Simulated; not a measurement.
Write a Python script for the program's Python interface that makes energies of removing a hydrogen of CH3BrFGaO, SMILES [OH][Ga]([F])[CH2]Br. Level of theory (for the species named): r2SCAN, 6-31G* basis, multiplicity 1.

```yaml
atoms:
  - { symbol: O, position_ang: [-0.1843, 0.8145, 1.8989] }
  - { symbol: Ga, position_ang: [0.2568, -0.1228, 0.7717] }
  - { symbol: F, position_ang: [1.5989, -0.2956, 1.0129] }
  - { symbol: C, position_ang: [0.1134, -0.5563, -0.9930] }
  - { symbol: Br, position_ang: [-0.2131, 1.1018, -1.9369] }
  - { symbol: H, position_ang: [-1.0669, 1.2268, 1.4837] }
  - { symbol: H, position_ang: [0.4845, -1.3166, -1.6858] }
  - { symbol: H, position_ang: [-0.8972, -0.9088, -0.6073] }
```

`run_bde.py`:
```python
"""X-H bond energies and deprotonation of CH3BrFGaO without relaxation."""

import dft as az


def single_point(molecule, charge=0, unpaired=0):
    calc = molecule.calculation().basis(gaussian="6-31G*").functional("r2scan")
    if charge:
        calc = calc.charge(charge)
    if unpaired:
        calc = calc.spin("collinear", total=unpaired)
    report = calc.run(threads=1).report
    if report["published_state_doubts"]:
        print("  doubts:", report["published_state_doubts"])
    return report["free_energy_ev"]

def without(molecule, index):
    rest = az.Crystal.molecule()
    for i, site in enumerate(molecule.cartesian_sites):
        if i != index:
            rest = rest.atom(site.symbol, site.position_ang)
    return rest

molecule = (
    az.Crystal.molecule()
    .atom("O", (-0.1843, 0.8145, 1.8989))
    .atom("Ga", (0.2568, -0.1228, 0.7717))
    .atom("F", (1.5989, -0.2956, 1.0129))
    .atom("C", (0.1134, -0.5563, -0.993))
    .atom("Br", (-0.2131, 1.1018, -1.9369))
    .atom("H", (-1.0669, 1.2268, 1.4837))
    .atom("H", (0.4845, -1.3166, -1.6858))
    .atom("H", (-0.8972, -0.9088, -0.6073))
)

whole = single_point(molecule, 0)
hydrogen = single_point(az.Crystal.molecule().atom("H", (0, 0, 0)), 0, 1)
print(f"E(molecule) = {whole:.5f} eV, E(H) = {hydrogen:.5f} eV")
for index in [5, 7]:
    radical = single_point(without(molecule, index), 0, 1)
    print(f"H{index}: homolysis {(radical + hydrogen - whole):.3f} eV")
    anion = single_point(without(molecule, index), -1)
    print(f"H{index}: loss of a proton {(anion - whole):.3f} eV")
```

```console
$ python run_bde.py
E(molecule) = -128248.66589 eV, E(H) = -13.55744 eV
H5: homolysis 4.562 eV
H5: loss of a proton 15.571 eV
H7: homolysis 3.108 eV
H7: loss of a proton 16.366 eV
```

What to keep in mind:
- Total energies depend on the basis set; only differences at equal settings carry meaning.
- The geometry is a force-field or estimated start, not a minimum of this method, and the basis set is short of its limit. All parts are taken at fixed geometry, without zero-point energy.
- The spin-orbit lowering of heavy atoms is left out.
- Anions want diffuse functions, which this basis lacks.
- Hardware and time: 78 s on 1 thread of Arm Neoverse V2, with other jobs on the host, peak memory 0.32 GiB.

(Lines on the test bed's own set-up are left out of the output.)
